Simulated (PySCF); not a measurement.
# CSe (SMILES [C][Se]): M06-L/cc-pVTZ

What is the energy change on altering one bond length of CSe at M06-L/cc-pVTZ? Input form: a Python script.

The results are computed with PySCF 2.14.0.

4 further runs of the same task are left out: 4 set aside as unsound or not needed.

**1. Starting point**

CSe: 2 atoms, total charge 0, spin state singlet. SMILES: `[C][Se]`. Geometry: relaxed at PBE0-D4/def2-TZVP.

Bond lengths: C1–Se2 1.671 Å.

**2. The energy at M06-L/cc-pVTZ**

File calc.py:

```python
from pyscf import gto, dft

mol = gto.Mole()
mol.atom = [
    ('C', (0.000000, 0.000000, -0.008520)),
    ('Se', (-0.000000, -0.000000, 1.662780)),
]
mol.basis = 'cc-pvtz'
mol.charge = 0
mol.verbose = 3
mol.max_memory = 1860
mol.build()

calc0 = dft.RKS(mol, xc='m06-l')
calc0.conv_tol = 1e-10
calc0.grids.level = 5
calc0.kernel()
if not calc0.converged:
    calc0 = calc0.newton().run(calc0.mo_coeff, calc0.mo_occ)

etot = calc0.e_tot
print('E = %.10f Eh' % etot)
```

Started as:

```
OMP_NUM_THREADS=1 python calc.py
```

Log:

```text
converged SCF energy = -2439.52764134741
E = -2439.5276413474 Eh
```

Run time: 9.9 s. Hardware: 1 thread of Arm Neoverse V2, shared host; peak memory 0.37 GiB.

**3. The distorted shape, same level**

File job.py:

```python
from pyscf import gto, dft

system = gto.M(
    atom='C 0.000000 0.000000 -0.259220; Se -0.000000 -0.000000 1.662780',
    basis='cc-pvtz',
    verbose=3,
    charge=0,
    spin=0,
    max_memory=1860,
)

mf = dft.RKS(system)
mf.xc = 'm06-l'
mf.grids.level = 5
mf.conv_tol = 1e-10
mf.kernel()
if not mf.converged:
    mf = mf.newton().run(mf.mo_coeff, mf.mo_occ)

e_tot = mf.e_tot
print('E = %.10f Eh' % e_tot)
```

Started as:

```
OMP_NUM_THREADS=1 python job.py
```

Log:

```text
converged SCF energy = -2439.49572582421
E = -2439.4957258242 Eh
```

It took 9.9 s on 1 thread of Arm Neoverse V2, shared host; peak memory 0.36 GiB.

**4. Outcome**

Level: M06-L/cc-pVTZ.

```
                                                          quantity           value
                                         first shape: total energy  -2439.52764 Eh
                                        first shape: dipole moment          2.39 D
                                          first shape: HOMO energy        -7.12 eV
                                          first shape: LUMO energy        -3.09 eV
                                        first shape: HOMO–LUMO gap         4.02 eV
                                     distorted shape: total energy  -2439.49573 Eh
                                    distorted shape: dipole moment          1.50 D
                                      distorted shape: HOMO energy        -7.52 eV
                                      distorted shape: LUMO energy        -3.95 eV
                                    distorted shape: HOMO–LUMO gap         3.58 eV
energy change with the C1–Se2 bond stretched from 1.671 to 1.922 Å        0.868 eV
```

In words: With the C1–Se2 bond stretched from 1.671 to 1.922 Å the energy rises by 0.87 eV (20.0 kcal/mol). The first shape isn't relaxed at this level, so the change isn't measured from a minimum.
